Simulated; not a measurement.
# GaGeTeH5: geometry optimisation

Program: an electronic-structure code. Level of theory: RKS PBE-D4/def2-SVP. These are calculated values, not measurements.

## Step 1: Starting geometry

8 atoms, charge 0, spin multiplicity 1.

Atoms are counted from 1 here; the program's logs count them from 0.

Bond lengths: Ga1–Ge2 2.457 Å, Ga1–H4 1.583 Å, Ga1–H5 1.584 Å, Ge2–Te3 2.601 Å, Ge2–H6 1.561 Å, Ge2–H7 1.558 Å, Te3–H8 1.683 Å. Angles: Ge2–Ga1–H4 119.4°, Ge2–Ga1–H5 120.4°, H4–Ga1–H5 120.2°, Ga1–Ge2–Te3 106.6°, Ga1–Ge2–H6 112.0°, Ga1–Ge2–H7 113.7°, Te3–Ge2–H6 109.1°, Te3–Ge2–H7 108.9°, H6–Ge2–H7 106.5°, Ge2–Te3–H8 92.7°.

Coordinates:

```mol
GaGeH5Te
  3D, bonds by distance, orders not assigned

  8  7  0  0  0  0  0  0  0  0999 V2000
   -1.1808    1.2060   -0.9155 Ga  0  0
    0.6388    0.0702    0.2838 Ge  0  0
   -0.0793   -2.4167    0.5367 Te  0  0
   -2.2651    0.3416   -1.6794 H   0  0
   -1.2697    2.7874   -0.9254 H   0  0
    1.9868    0.1364   -0.4996 H   0  0
    0.9194    0.6604    1.6981 H   0  0
    1.2499   -2.7852    1.5013 H   0  0
  1  2  8  0
  1  4  8  0
  1  5  8  0
  2  3  8  0
  2  6  8  0
  2  7  8  0
  3  8  8  0
M  END
```

## Step 2: Relaxation

File input.yaml:

```yaml
crystal:
  periodic: [false, false, false]
  atoms:
    - { symbol: Ga, position_ang: [-1.180792, 1.205964, -0.915504] }
    - { symbol: Ge, position_ang: [0.638786, 0.070198, 0.283765] }
    - { symbol: Te, position_ang: [-0.079337, -2.416677, 0.53675] }
    - { symbol: H, position_ang: [-2.265142, 0.341574, -1.679422] }
    - { symbol: H, position_ang: [-1.269656, 2.787443, -0.925433] }
    - { symbol: H, position_ang: [1.986812, 0.136392, -0.49959] }
    - { symbol: H, position_ang: [0.919433, 0.660358, 1.698149] }
    - { symbol: H, position_ang: [1.249897, -2.785244, 1.501295] }
basis:
  gaussian: { orbitals: def2-SVP }
hamiltonian:
  xc: pbe
  dispersion: d4
output:
  forces: true
relax:
  f_tol: 0.003
  max_steps: 120
```

Run with:

```sh
$ dft run input.yaml --threads 1 --pin off --max-ram 2560MiB --backend cpu --events-out ev --progress --plain --runs-dir out
```

What time and memory should one allow on 1 thread of Arm Neoverse V2, shared host?

About 2.5 min, with a peak of 0.17 GiB.
